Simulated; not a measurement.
# FH6NOSi (built from SMILES N.O[SiH2]F): search for a transition state

Aim: find the saddle point of a four-centre ligand exchange that is to form Si1–N7, F2–H6 and break Si1–F2, H6–N7, prove it by its vibrations, and relax downhill on both sides to see what it joins.

Computed with an electronic-structure code, Gaussian basis. Level: PBE0-D4, def2-SVP first, then def2-TZVP.

31 further runs of the same task are left out: 31 set aside as unsound or not needed.

## (1) Starting geometry

The guess: 10 atoms, charge 0, spin multiplicity 1.

Atoms are counted from 1 here; the program's logs count them from 0.

Bond lengths: Si1–H3 1.450 Å, Si1–H4 1.465 Å, Si1–O5 1.612 Å, O5–H8 0.955 Å, N7–H9 1.006 Å, N7–H10 1.006 Å. Angles: H3–Si1–H4 109.3°, H3–Si1–O5 124.5°, H4–Si1–O5 96.3°, Si1–O5–H8 120.0°, H9–N7–H10 110.8°.

Coordinates:

```xyz
10
charge 0, multiplicity 1
Si   -0.5256   -0.1784    0.6460
F     1.2725   -0.9272    0.1716
H    -0.8148   -1.5843    0.8539
H    -1.7819    0.5744    0.6062
O     0.2155    0.7704    1.7185
H     1.0167   -0.4593   -0.9100
N    -0.0271    0.2305   -1.3750
H     1.1215    0.5949    1.9653
H    -0.5970   -0.2197   -2.0707
H     0.1201    1.1987   -1.6059
```

Distances that are to change: Si1–N7 2.12 Å, F2–H6 1.21 Å, Si1–F2 2.00 Å, H6–N7 1.33 Å.

## (2) Constrained relaxation of the guess

hold/in.yaml

```yaml
crystal:
  periodic: [false, false, false]
  atoms:
    - {symbol: Si, position_ang: [-0.525600, -0.178400, 0.646000]}
    - {symbol: F, position_ang: [1.272500, -0.927200, 0.171600]}
    - {symbol: H, position_ang: [-0.814800, -1.584300, 0.853900]}
    - {symbol: H, position_ang: [-1.781900, 0.574400, 0.606200]}
    - {symbol: O, position_ang: [0.215500, 0.770400, 1.718500]}
    - {symbol: H, position_ang: [1.016700, -0.459300, -0.910000]}
    - {symbol: N, position_ang: [-0.027100, 0.230500, -1.375000]}
    - {symbol: H, position_ang: [1.121500, 0.594900, 1.965300]}
    - {symbol: H, position_ang: [-0.597000, -0.219700, -2.070700]}
    - {symbol: H, position_ang: [0.120100, 1.198700, -1.605900]}
basis:
  gaussian: {orbitals: def2-SVP}
hamiltonian: {xc: pbe0, dispersion: d4}
relax: {f_tol: 0.08, max_steps: 120, escape_saddle: false, constraints: [{distance: [0, 6]}, {distance: [1, 5]}, {distance: [0, 1]}, {distance: [5, 6]}]}
```

The command line of these runs was not kept.

Further steps of the session: Saddle search in the small basis; Saddle search in triple zeta; Checking the order of the point; Relaxing after a step of 0.30 Å one way along the mode; Relaxing after a step of 0.30 Å the other way along the mode.

What does the calculation give? Wanted: imaginary mode; barrier from the start side; barrier from the end side; energy of the step; pairs that change; zero-point energy at the saddle.

As calculated:

| quantity | value |
| --- | --- |
| imaginary mode | 443i cm⁻¹ |
| barrier from the start side | 1.133 eV |
| barrier from the end side | 0.605 eV |
| energy of the step | +0.528 eV |
| pairs that change | Si1–N7 formed, F2–H6 formed, Si1–F2 broken, H6–N7 broken |
| zero-point energy at the saddle | 1.932 eV |

**Reading.** One imaginary mode, 443i cm⁻¹, makes this a first-order saddle. It joins the planned start and end. At PBE0-D4/def2-TZVP the electronic barrier is 1.133 eV, about 44 kT at 298 K, and the step runs 0.528 eV uphill. These are plain relaxations, not an intrinsic reaction coordinate.

Cost: 135 of the runs behind this (inputs of 2 to 10 atoms) took 0.1 to 71 s of wall time each (median 1.5 s), on 4 threads (processor not recorded). For example: PBE0-D4/def2-TZVP relaxation (4 runs, 2 to 8 atoms), 0.5 to 26 s each; PBE0-D4/def2-SVP (10 atoms), 8 s; PBE0-D4/def2-TZVP vibrational analysis (7 runs, 2 to 10 atoms), 0.7 to 71 s each; PBE0-D4/def2-TZVP (2 runs, 10 atoms), 24 to 41 s each. The times give a sense of scale, and aren't a controlled comparison. The program was a development build.
